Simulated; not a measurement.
# Li3Ta2H9: one candidate of a structure search, part 2 of 4

The task: take a trial cell of Li3Ta2H9 to zero force and stress.

DFT PBE, scalar-relativistic, plane waves, PAW.

## 3. A loose first relaxation

Input file input.yaml:

```yaml
crystal:
  lattice:
    - [6.10224157, 0.0, 0.0]
    - [-3.05112078, 5.28469622, 0.0]
    - [0.0, 0.0, 7.68882437]
  atoms:
    - { symbol: Li, position: [0.33333333, 0.66666667, 0.83333333] }
    - { symbol: Li, position: [0.66666667, 0.33333333, 0.16666667] }
    - { symbol: Li, position: [0.0, 0.0, 0.5] }
    - { symbol: Ta, position: [0.33333333, 0.66666667, 0.33333333] }
    - { symbol: Ta, position: [0.66666667, 0.33333333, 0.66666667] }
    - { symbol: H, position: [0.83333333, 0.66666667, 0.83333333] }
    - { symbol: H, position: [0.33333333, 0.16666667, 0.83333333] }
    - { symbol: H, position: [0.83333333, 0.16666667, 0.83333333] }
    - { symbol: H, position: [0.16666667, 0.33333333, 0.16666667] }
    - { symbol: H, position: [0.66666667, 0.83333333, 0.16666667] }
    - { symbol: H, position: [0.16666667, 0.83333333, 0.16666667] }
    - { symbol: H, position: [0.5, 0.0, 0.5] }
    - { symbol: H, position: [0.0, 0.5, 0.5] }
    - { symbol: H, position: [0.5, 0.5, 0.5] }
basis:
  ecutwfc: 420
kpoints:
  mp_grid: { grid: [3, 3, 2] }
hamiltonian:
  xc: pbe
scf:
  occupations: { method: gaussian, width: 0.1 }
  lower_state_search: "off"
output:
  forces: true
  stress: true
  eigenvalues: true
relax:
  adjacent_minimum: "off"
  f_tol: 0.04
  max_steps: 70
  cell: { stress_tol: 0.4 }
```

Run with:

```console
$ dft run input.yaml --threads 1 --pin off --max-ram 2560MiB --backend cpu --events-out ev --progress --plain --runs-dir out
```

Log:

```text
Warning: RAYON_NUM_THREADS=1 ignored (pool sized by the plan → 1); use --threads N
Engine: dft, aarch64-unknown-linux-gnu
Pseudopotentials: kind: paw
Pseudopotential: Li, paw, valence charge 3, recommended cutoff 420 eV (normal), Li.paw
Pseudopotential: Ta, paw, valence charge 13, recommended cutoff 420 eV (normal), Ta.paw
Pseudopotential: H, paw, valence charge 1, recommended cutoff 420 eV (normal), H.paw
Functional definition: PBE
  parameter kappa = 0.804
  parameter beta = 0.06672455060314922
  exchange = pbe_x(kappa = kappa, mu = beta*pi^2/3)
  correlation = pbe_c(beta = beta)
Crystal: 14 atoms, lattice volume = 247.953 Å³
Basis set: ecut = 420 eV, 4819 PW (Γ), exchange–correlation on 90×90×108 points (8 copies of the dense FFT grid, shifted against one another)
Bands: 36, of which v1, the nominal top of the filled ones, is band 22 counted from 1 (21 counted from 0)
Symmetry: 12 space group operations
Space group: P-3m1 (ITA 164), of the structure as read, at distance tolerance 6.3e-5 Å
k-points: 6 of 18
Non-local potential: Li, projectors of the file, l = 0: 3, l = 1: 2, l = 2: 1
Non-local potential: Ta, projectors of the file, l = 0: 3, l = 1: 2, l = 2: 2, l = 3: 1
Non-local potential: H, projectors of the file, l = 0: 2, l = 1: 1
PAW form: soft (Blöchl's): semilocal exchange-correlation on the pseudo side does not see the compensation charge
PAW one-centre angular grid: Li, 110 points (default); XC on 64 Gauss nodes
PAW one-centre angular grid: Ta, 590 points (default); XC on 64 Gauss nodes
PAW one-centre angular grid: H, 110 points (default); XC on 64 Gauss nodes
Initial density: superposition of atomic densities (neutral atoms: chi_scale 0, normalization atom), corrected by the library's trained network
Initial wavefunctions: pseudopotential atomic-orbital guess
Functional: x = pbe(κ = 0.804, μ = 0.2195149727645171), c = pbe(β = 0.06672455060314922)
SCF iter   1: F=—  HF=-20613.012566 eV  |F-HF|=—  |Δ(HF+E_count)|=         —  Δρ=7.31e-3  dr2=1.74e-1  ethr=1.77e-3  ⟨swp⟩=5.8  Hψ=947  notcnv=0  defer=11
preconditioner: auto → Kerker (q_TF=auto, 2.045 Å⁻¹)  [metal: Δε(μ)=0.022 eV  Ē_g=5.478 eV  σ=0.100 eV  W_gap=0.12  n_scr=34 (ndim 8)  ℏωp=11.1 eV  f_vac=0.006  D(μ)=18.04/eV (n_scr^D=212)]
SCF iter   2: F=—  HF=-20612.999252 eV  |F-HF|=—  |Δ(HF+E_count)|=   1.33e-2  Δρ=4.24e-3  dr2=5.88e-2  ethr=3.94e-4  ⟨swp⟩=1.0  Hψ=264  notcnv=0  defer=14
SCF iter   3: F=—  HF=-20612.996971 eV  |F-HF|=—  |Δ(HF+E_count)|=   2.28e-3  Δρ=5.34e-4  dr2=1.22e-3  ethr=1.34e-4  ⟨swp⟩=2.0  Hψ=247  notcnv=0  defer=14
SCF iter   4: F=—  HF=-20612.997406 eV  |F-HF|=—  |Δ(HF+E_count)|=   4.35e-4  Δρ=1.79e-4  dr2=2.42e-4  ethr=2.78e-6  ⟨swp⟩=2.3  Hψ=249  notcnv=0  defer=14
SCF iter   5: F=—  HF=-20612.997462 eV  |F-HF|=—  |Δ(HF+E_count)|=   5.56e-5  Δρ=7.32e-5  dr2=4.01e-5  ethr=5.50e-7  ⟨swp⟩=2.0  Hψ=235  notcnv=0  defer=14
SCF iter   6: F=—  HF=-20612.997587 eV  |F-HF|=—  |Δ(HF+E_count)|=   1.25e-4  Δρ=2.63e-5  dr2=3.67e-6  ethr=9.12e-8  ⟨swp⟩=2.0  Hψ=238  notcnv=0  defer=14
SCF iter   7: F=—  HF=-20612.997589 eV  |F-HF|=—  |Δ(HF+E_count)|=   2.08e-6  Δρ=1.00e-5  dr2=8.13e-7  ethr=8.34e-9  ⟨swp⟩=2.2  Hψ=239  notcnv=0  defer=14
SCF iter   8: F=-20612.997589 eV  HF=-20612.997589 eV  |F-HF|=1.69e-8  |Δ(HF+E_count)|=   4.18e-7  Δρ=3.13e-6  dr2=9.19e-8  ethr=2.27e-10  ⟨swp⟩=9.3  Hψ=947  notcnv=0
SCF 1 converged in 8 iterations: F = -20612.997589 eV  dr2 = 9.19e-8
relax step   1: F+E_penalty+E_count = -20612.99758902 eV  Δ(F+E_penalty+E_count) = +0.000e0 eV  max|allowed force component| = 1.557e0 eV/Å  Δτ_max = 0.0000 Å  P = -12.711 GPa  Ω = 247.953 Å³  (8 SCF iters, dr2 threshold 1.00e-7 eV, accepted)
Crystal: 14 atoms, lattice volume = 215.143 Å³
Basis set: ecut = 420 eV, 4201 PW (Γ), exchange–correlation on 90×90×108 points (8 copies of the dense FFT grid, shifted against one another)
Initial density: handed on by an earlier stage of this run
Initial wavefunctions: those handed on with the density
iter 1 solved again at ethr=9.75e-4 eV; its pass at ethr=3.10e-3 eV (dr2=4.29e-1 eV) is discarded
SCF iter   1: F=—  HF=-20616.981106 eV  |F-HF|=—  |Δ(HF+E_count)|=         —  Δρ=1.37e-2  dr2=4.32e-1  ethr=9.75e-4  ⟨swp⟩=2.2  Hψ=1045  notcnv=0
preconditioner: auto → LDOS  [metal: Δε(μ)=0.009 eV  Ē_g=6.372 eV  σ=0.100 eV  W_gap=0.05  n_scr=22 (ndim 8)  ℏωp=11.9 eV  f_vac=0.012  D(μ)=17.78/eV (n_scr^D=224)  β→1.0]
SCF iter   2: F=—  HF=-20616.841983 eV  |F-HF|=—  |Δ(HF+E_count)|=   1.39e-1  Δρ=3.15e-3  dr2=1.71e-2  ethr=9.75e-4  ⟨swp⟩=2.0  Hψ=352  notcnv=0
SCF iter   3: F=—  HF=-20616.858477 eV  |F-HF|=—  |Δ(HF+E_count)|=   1.65e-2  Δρ=1.37e-3  dr2=7.78e-3  ethr=3.90e-5  ⟨swp⟩=2.0  Hψ=400  notcnv=0
SCF iter   4: F=—  HF=-20616.859047 eV  |F-HF|=—  |Δ(HF+E_count)|=   5.71e-4  Δρ=7.71e-4  dr2=2.66e-3  ethr=1.77e-5  ⟨swp⟩=2.2  Hψ=318  notcnv=0
SCF iter   5: F=—  HF=-20616.859209 eV  |F-HF|=—  |Δ(HF+E_count)|=   1.62e-4  Δρ=4.71e-4  dr2=9.96e-4  ethr=6.05e-6  ⟨swp⟩=2.0  Hψ=324  notcnv=0
SCF iter   6: F=—  HF=-20616.859287 eV  |F-HF|=—  |Δ(HF+E_count)|=   7.78e-5  Δρ=2.22e-4  dr2=1.88e-4  ethr=2.26e-6  ⟨swp⟩=2.2  Hψ=250  notcnv=0
SCF iter   7: F=—  HF=-20616.859266 eV  |F-HF|=—  |Δ(HF+E_count)|=   2.11e-5  Δρ=9.29e-5  dr2=2.04e-5  ethr=4.26e-7  ⟨swp⟩=2.5  Hψ=275  notcnv=0
SCF iter   8: F=—  HF=-20616.859269 eV  |F-HF|=—  |Δ(HF+E_count)|=   3.38e-6  Δρ=4.23e-5  dr2=4.55e-6  ethr=4.63e-8  ⟨swp⟩=2.0  Hψ=284  notcnv=0
SCF iter   9: F=-20616.859269 eV  HF=-20616.859269 eV  |F-HF|=1.50e-7  |Δ(HF+E_count)|=   1.67e-7  Δρ=1.02e-5  dr2=5.77e-7  ethr=3.18e-9  ⟨swp⟩=6.3  Hψ=933  notcnv=0
SCF 2 converged in 9 iterations: F = -20616.859269 eV  dr2 = 5.77e-7
relax step   2: F+E_penalty+E_count = -20616.85926906 eV  Δ(F+E_penalty+E_count) = -3.862e0 eV  max|allowed force component| = 7.872e-1 eV/Å  Δτ_max = 0.1750 Å  P = -9.108 GPa  Ω = 215.143 Å³  energy of the carried Pulay correction = +1.445e-2 eV  (9 SCF iters, dr2 threshold 1.40e-6 eV, accepted)
Crystal: 14 atoms, lattice volume = 185.544 Å³
Basis set: ecut = 420 eV, 3599 PW (Γ), exchange–correlation on 90×90×108 points (8 copies of the dense FFT grid, shifted against one another)
iter 1 solved again at ethr=6.29e-4 eV; its pass at ethr=3.10e-3 eV (dr2=2.77e-1 eV) is discarded
SCF iter   1: F=—  HF=-20618.687796 eV  |F-HF|=—  |Δ(HF+E_count)|=         —  Δρ=1.30e-2  dr2=2.83e-1  ethr=6.29e-4  ⟨swp⟩=2.5  Hψ=1047  notcnv=0
preconditioner: auto → LDOS  [metal: Δε(μ)=0.041 eV  Ē_g=7.141 eV  σ=0.100 eV  W_gap=0.23  n_scr=22 (ndim 8)  ℏωp=12.8 eV  f_vac=0.012  D(μ)=16.55/eV (n_scr^D=212)  β→1.0]
SCF iter   2: F=—  HF=-20618.594862 eV  |F-HF|=—  |Δ(HF+E_count)|=   9.29e-2  Δρ=3.36e-3  dr2=1.49e-2  ethr=6.29e-4  ⟨swp⟩=2.0  Hψ=363  notcnv=0
SCF iter   3: F=—  HF=-20618.606226 eV  |F-HF|=—  |Δ(HF+E_count)|=   1.14e-2  Δρ=1.43e-3  dr2=4.44e-3  ethr=3.39e-5  ⟨swp⟩=2.0  Hψ=354  notcnv=0
SCF iter   4: F=—  HF=-20618.607794 eV  |F-HF|=—  |Δ(HF+E_count)|=   1.57e-3  Δρ=7.82e-4  dr2=1.47e-3  ethr=1.01e-5  ⟨swp⟩=2.8  Hψ=357  notcnv=0
SCF iter   5: F=—  HF=-20618.607873 eV  |F-HF|=—  |Δ(HF+E_count)|=   7.92e-5  Δρ=2.73e-4  dr2=3.07e-4  ethr=3.33e-6  ⟨swp⟩=2.7  Hψ=284  notcnv=0
SCF iter   6: F=—  HF=-20618.608024 eV  |F-HF|=—  |Δ(HF+E_count)|=   1.51e-4  Δρ=1.52e-4  dr2=9.78e-5  ethr=6.98e-7  ⟨swp⟩=2.2  Hψ=258  notcnv=0
SCF iter   7: F=—  HF=-20618.608014 eV  |F-HF|=—  |Δ(HF+E_count)|=   1.03e-5  Δρ=8.43e-5  dr2=2.12e-5  ethr=2.22e-7  ⟨swp⟩=2.7  Hψ=296  notcnv=0
SCF iter   8: F=—  HF=-20618.608010 eV  |F-HF|=—  |Δ(HF+E_count)|=   4.05e-6  Δρ=3.48e-5  dr2=3.21e-6  ethr=4.81e-8  ⟨swp⟩=2.5  Hψ=299  notcnv=0
SCF iter   9: F=-20618.608010 eV  HF=-20618.608010 eV  |F-HF|=2.68e-7  |Δ(HF+E_count)|=   6.82e-8  Δρ=9.69e-6  dr2=5.07e-7  ethr=3.18e-9  ⟨swp⟩=6.0  Hψ=912  notcnv=0
SCF 3 converged in 9 iterations: F = -20618.608010 eV  dr2 = 5.07e-7
relax step   3: F+E_penalty+E_count = -20618.60800993 eV  Δ(F+E_penalty+E_count) = -1.749e0 eV  max|allowed force component| = 1.233e0 eV/Å  Δτ_max = 0.1341 Å  P = -4.316 GPa  Ω = 185.544 Å³  energy of the carried Pulay correction = +2.937e-2 eV  (9 SCF iters, dr2 threshold 1.40e-6 eV, accepted)
[... from here on, the SCF cycles and remarks between the steps are left out ...]
relax step   4: F+E_penalty+E_count = -20619.28496324 eV  Δ(F+E_penalty+E_count) = -6.770e-1 eV  max|allowed force component| = 4.968e-1 eV/Å  Δτ_max = 0.1954 Å  P = -0.074 GPa  Ω = 160.939 Å³  energy of the carried Pulay correction = +4.343e-2 eV  (7 SCF iters, dr2 threshold 1.40e-6 eV, accepted)
relax step   5: F+E_penalty+E_count = -20619.50446155 eV  Δ(F+E_penalty+E_count) = -2.195e-1 eV  max|allowed force component| = 3.792e-1 eV/Å  Δτ_max = 0.1938 Å  P = +0.308 GPa  Ω = 158.145 Å³  energy of the carried Pulay correction = +4.513e-2 eV  (7 SCF iters, dr2 threshold 1.40e-6 eV, accepted)
relax step   6: F+E_penalty+E_count = -20619.67974509 eV  Δ(F+E_penalty+E_count) = -1.753e-1 eV  max|allowed force component| = 1.319e-1 eV/Å  Δτ_max = 0.1951 Å  P = +0.372 GPa  Ω = 156.834 Å³  energy of the carried Pulay correction = +4.594e-2 eV  (8 SCF iters, dr2 threshold 1.40e-6 eV, accepted)
relax step   7: F+E_penalty+E_count = -20619.71296786 eV  Δ(F+E_penalty+E_count) = -3.322e-2 eV  max|allowed force component| = 2.050e-1 eV/Å  Δτ_max = 0.1939 Å  P = +0.000 GPa  Ω = 162.173 Å³  energy of the carried Pulay correction = +4.268e-2 eV  (9 SCF iters, dr2 threshold 1.28e-6 eV, accepted)
relax step   8: F+E_penalty+E_count = -20619.73150510 eV  Δ(F+E_penalty+E_count) = -1.854e-2 eV  max|allowed force component| = 5.670e-2 eV/Å  Δτ_max = 0.0413 Å  P = -0.458 GPa  Ω = 164.556 Å³  energy of the carried Pulay correction = +4.126e-2 eV  (7 SCF iters, dr2 threshold 1.40e-6 eV, accepted)
relax step   9: F+E_penalty+E_count = -20619.73744663 eV  Δ(F+E_penalty+E_count) = -5.942e-3 eV  max|allowed force component| = 7.775e-2 eV/Å  Δτ_max = 0.0236 Å  P = +0.048 GPa  Ω = 163.994 Å³  energy of the carried Pulay correction = +4.159e-2 eV  (7 SCF iters, dr2 threshold 9.47e-7 eV, accepted)
relax step  10: F+E_penalty+E_count = -20619.73805279 eV  Δ(F+E_penalty+E_count) = -6.062e-4 eV  max|allowed force component| = 3.219e-2 eV/Å  Δτ_max = 0.0170 Å  P = +0.007 GPa  Ω = 164.313 Å³  energy of the carried Pulay correction = +4.140e-2 eV  (6 SCF iters, dr2 threshold 3.78e-7 eV, accepted)
Basis set: ecut = 420 eV, 3225 PW (Γ), exchange–correlation on 80×80×90 points (8 copies of the dense FFT grid, shifted against one another)
Initial wavefunctions: pseudopotential atomic-orbital guess (no wavefunctions were taken with the density)
iter 1 solved again at ethr=1.25e-7 eV; its pass at ethr=3.10e-3 eV (dr2=5.50e-5 eV) is discarded
SCF iter   1: F=—  HF=-20619.719034 eV  |F-HF|=—  |Δ(HF+E_count)|=         —  Δρ=5.42e-4  dr2=4.48e-5  ethr=1.25e-7  ⟨swp⟩=3.0  Hψ=1490  notcnv=0
preconditioner: auto → LDOS  [metal: Δε(μ)=0.014 eV  Ē_g=7.688 eV  σ=0.100 eV  W_gap=0.08  n_scr=22 (ndim 8)  ℏωp=13.6 eV  f_vac=0.022  D(μ)=11.59/eV (n_scr^D=120)  β→1.0]
SCF iter   2: F=—  HF=-20619.719426 eV  |F-HF|=—  |Δ(HF+E_count)|=   3.91e-4  Δρ=2.36e-5  dr2=4.32e-7  ethr=1.02e-7  ⟨swp⟩=2.0  Hψ=286  notcnv=0
SCF iter   3: F=—  HF=-20619.719453 eV  |F-HF|=—  |Δ(HF+E_count)|=   2.72e-5  Δρ=5.68e-6  dr2=9.84e-8  ethr=2.04e-11  ⟨swp⟩=8.3  Hψ=1028  notcnv=0
SCF iter   4: F=—  HF=-20619.719453 eV  |F-HF|=—  |Δ(HF+E_count)|=   3.58e-9  Δρ=3.22e-6  dr2=3.20e-8  ethr=2.24e-10  ⟨swp⟩=2.7  Hψ=320  notcnv=0
SCF iter   5: F=—  HF=-20619.719453 eV  |F-HF|=—  |Δ(HF+E_count)|=   3.50e-9  Δρ=2.27e-6  dr2=1.77e-8  ethr=7.27e-11  ⟨swp⟩=1.7  Hψ=287  notcnv=0
SCF iter   6: F=-20619.719453 eV  HF=-20619.719453 eV  |F-HF|=1.01e-9  |Δ(HF+E_count)|=   1.53e-9  Δρ=7.03e-7  dr2=1.94e-9  ethr=2.04e-11  ⟨swp⟩=2.8  Hψ=712  notcnv=0
SCF 11 converged in 6 iterations: F = -20619.719453 eV  dr2 = 1.94e-9
relax step  11: F+E_penalty+E_count = -20619.71945297 eV  Δ(F+E_penalty+E_count) = +1.860e-2 eV  max|allowed force component| = 3.366e-2 eV/Å  Δτ_max = 0.0000 Å  P = -0.068 GPa  Ω = 164.313 Å³  stress off target by 9.06e-2 GPa  SCF on the basis re-selected at this cell (its energy is not comparable with the rows above)  (6 SCF iters)
basis re-selected at this cell: Δ(F+E_penalty+E_count) = +1.860e-2 eV, ΔP = -0.075 GPa vs the last step (what re-selecting the basis moved, of the pressure what is left beyond the Pulay correction that the steps carried, after the strain that the cell walked since its last selection, with what the two solves' SCF thresholds leave and, on support functions, any second-order correction that the steps lacked; it is no measure of the basis error at this ecutwfc). The dense FFT grid was sized anew with the basis: this SCF ran on 40×40×45 points, the steps before it on 45×45×54, so part of this shift can come from that change (see relax.cell in the input reference). This SCF's stress stands 9.06e-2 GPa from its target on what of the cell is left free (relax.cell.stress_tol is 4.00e-1 GPa) and its largest allowed force component is 3.37e-2 eV/Å (relax.f_tol is 4.00e-2 eV/Å): within both
SCF converged after 6 iterations
Free energy (F): -20619.719453 eV
Harris-Foulkes:  -20619.719453 eV  (|F-HF|=1.01e-9)
Internal energy: -20619.661504 eV  (E = F + TS)
E sigma→0 (E₀):  -20619.690479 eV
Entropy (-TS):   -0.057949 eV (-4.139 meV/atom)
Fermi energy:    3.402454 eV
--- Per-component energies (eV) ---
  E_band       = -885.425682
  E_kinetic    = 916.072941
  E_local      = -3310.934660  (includes V_loc(G=0)·N_el)
  E_nonlocal   = -58.164557
  E_hartree    = 1193.753651
  E_xc         = -546.756101
  E_vxc        = -549.549874  (∫ρ·V_xc dr)
  E_paw        = -16861.092585  (= ΣΔE_a)
  E_vpaw       = -270.344203  (= ΣTr[D̂ρ^β])
  E_aug_tail   = -0.010828  (compensation charges beyond the density's cutoff)
  E_ewald      = -1952.529365
  E_smearing   = -0.057949  (= −TS)
  E_closure    = -0.000000  (closes the sum)
  Σ components = -20619.719453   (vs F -20619.719453, Δ=0.00e0)
--- Forces (eV/Å), atoms counted from 1 ---
  atom   1  Li    -0.00000000     0.00000000    -0.00417661
  atom   2  Li     0.00000000    -0.00000000     0.00417661
  atom   3  Li    -0.00000000     0.00000000     0.00000000
  atom   4  Ta     0.00000000    -0.00000000     0.03366432
  atom   5  Ta    -0.00000000     0.00000000    -0.03366432
  atom   6  H      0.00000000     0.00470726     0.00825187
  atom   7  H     -0.00407661    -0.00235363     0.00825187
  atom   8  H      0.00407661    -0.00235363     0.00825187
  atom   9  H     -0.00000000    -0.00470726    -0.00825187
  atom  10  H      0.00407661     0.00235363    -0.00825187
  atom  11  H     -0.00407661     0.00235363    -0.00825187
  atom  12  H     -0.00000000    -0.00000000     0.00000000
  atom  13  H      0.00000000    -0.00000000     0.00000000
  atom  14  H     -0.00000000    -0.00000000    -0.00000000
  max |Σ_I F_I| component: 6.94e-18 eV/Å
--- Stress (GPa, compression-positive) ---
       -0.090637       0.000000      -0.000000
        0.000000      -0.090637      -0.000000
       -0.000000      -0.000000      -0.022636
  P = ⅓ Tr σ = -0.0680 GPa (-0.680 kbar)
--- Band table (eV; the first three rows and the last of 6) ---
  k-point 0: bands = ["-64.3978", "-64.3906", "-42.7796", "-42.6248", "-42.6212", "-31.0031", "-31.0031", "-30.9861", "-30.9520", "-30.8953", "-30.8953", "-4.2657", "-1.9092", "-1.9092", "-0.8006", "-0.5430", "0.6994", "0.6994", "1.4124", "1.4124", "2.7317", "2.7317", "2.8343", "5.3277", "5.6383", "5.6383", "7.5203", "7.5203", "7.6941", "7.8226", "8.6153", "8.6153", "8.8749", "9.3647", "9.3647", "9.8072"]
  k-point 1: bands = ["-64.3978", "-64.3906", "-42.7796", "-42.6248", "-42.6212", "-31.0030", "-31.0030", "-30.9859", "-30.9519", "-30.8953", "-30.8953", "-4.0857", "-1.9389", "-1.9389", "-1.9388", "0.5438", "0.7741", "0.7741", "1.4536", "1.4536", "2.6141", "2.6141", "2.7907", "5.5707", "5.5707", "5.5961", "7.1476", "7.6788", "7.6788", "7.6867", "8.9338", "8.9338", "9.0704", "9.6514", "9.6514", "10.0091"]
  k-point 2: bands = ["-64.3963", "-64.3921", "-42.7796", "-42.6240", "-42.6220", "-31.0070", "-31.0050", "-30.9920", "-30.9372", "-30.9026", "-30.8915", "-3.7903", "-2.4377", "-1.8767", "-0.7442", "-0.4854", "0.5323", "0.7264", "0.9153", "1.1163", "2.5609", "3.3445", "3.5630", "4.7750", "4.8406", "5.5977", "6.9323", "7.6537", "7.9789", "8.1805", "8.5774", "9.0541", "9.2586", "9.5575", "9.6850", "10.1629"]
  k-point 5: bands = ["-64.3942", "-64.3942", "-42.7796", "-42.6230", "-42.6230", "-31.0108", "-30.9992", "-30.9992", "-30.9191", "-30.9191", "-30.8878", "-3.1128", "-3.1128", "-1.8379", "-0.3345", "-0.3107", "-0.3107", "0.6292", "0.6292", "0.9656", "3.2169", "3.4033", "3.4033", "4.7439", "4.9977", "4.9977", "6.5400", "7.7836", "7.7836", "9.2911", "9.3905", "9.3905", "9.7844", "9.9203", "9.9203", "11.2313"]
--- Relaxed structure (10 steps of the walk, 10 accepted, 1 SCFs on fresh bases) ---
  F+E_penalty+E_count = -20619.71945297 eV   max|allowed force component| = 3.366e-2 eV/Å   (the final SCF, on the basis selected at the relaxed cell)
  cell:  # Å, volume = 164.3132 Å³
    - [5.531673004033343, -2.616835695374705e-9, 3.241394287242318e-17]
    - [-2.7658364997504252, 4.790569348229872, -6.482788579796457e-17]
    - [4.084156794087735e-17, -7.073967088894137e-17, 6.20053191704826]
  atoms:
    - { symbol: Li, position: [0.33333333333333326, 0.6666666666666666, 0.9340879129889935] }
    - { symbol: Li, position: [0.6666666666666665, 0.3333333333333333, 0.0659120870110064] }
    - { symbol: Li, position: [-2.8865583461769307e-19, -3.5902797876008304e-19, 0.4999999999999999] }
    - { symbol: Ta, position: [0.33333333333333326, 0.6666666666666666, 0.38459795393873725] }
    - { symbol: Ta, position: [0.6666666666666665, 0.3333333333333333, 0.6154020460612627] }
    - { symbol: H, position: [0.8005342889629649, 0.6010685779259299, 0.8286866182525338] }
    - { symbol: H, position: [0.39893142207406995, 0.199465711037035, 0.8286866182525338] }
    - { symbol: H, position: [0.8005342889629647, 0.199465711037035, 0.8286866182525338] }
    - { symbol: H, position: [0.199465711037035, 0.39893142207407, 0.17131338174746633] }
    - { symbol: H, position: [0.6010685779259299, 0.8005342889629651, 0.17131338174746627] }
    - { symbol: H, position: [0.19946571103703503, 0.800534288962965, 0.17131338174746633] }
    - { symbol: H, position: [0.49999999999999994, -3.5902797248731843e-19, 0.4999999999999999] }
    - { symbol: H, position: [5.55111512352909e-17, 0.5, 0.4999999999999999] }
    - { symbol: H, position: [0.4999999999999999, 0.5, 0.4999999999999999] }
```

It took 50 s on 1 thread of Arm Neoverse V1, shared host; peak memory 0.46 GiB.

Relaxation path:

| step | energy from step 1 (eV/cell) | largest force component (eV/Å) | pressure (GPa) | volume (Å³) |
| --- | --- | --- | --- | --- |
| 1 | 0.0000 | 1.5565 | -12.71 | 247.95 |
| 2 | -3.8617 | 0.7872 | -9.11 | 215.14 |
| 3 | -5.6104 | 1.2328 | -4.32 | 185.54 |
| 4 | -6.2874 | 0.4968 | -0.07 | 160.94 |
| 5 | -6.5069 | 0.3792 | 0.31 | 158.14 |
| 6 | -6.6822 | 0.1319 | 0.37 | 156.83 |
| 7 | -6.7154 | 0.2050 | 0.00 | 162.17 |
| 8 | -6.7339 | 0.0567 | -0.46 | 164.56 |
| 9 | -6.7399 | 0.0778 | 0.05 | 163.99 |
| 10 | -6.7405 | 0.0322 | 0.01 | 164.31 |
| 11 | -6.7219 | 0.0337 | -0.07 | 164.31 |

Step 1 is the start. Step 11 repeats the geometry before it on a plane-wave basis chosen anew for that cell, so its energy need not be comparable with the rows above.

|  | before | after | change |
| --- | --- | --- | --- |
| a (Å) | 6.102 | 5.532 | -9.4 % |
| b (Å) | 6.102 | 5.532 | -9.4 % |
| c (Å) | 7.689 | 6.201 | -19.4 % |
| volume (Å³/atom) | 17.71 | 11.74 | -33.7 % |
| shortest distance (Å) | 2.178 | 1.750 | -19.7 % |
| space group (0.01 Å) | P-3m1 | P-3m1 | same |

Forces and stress were held to the start's 12 operations: a distortion of lower symmetry was not tested.

[end of part 2 of 4]
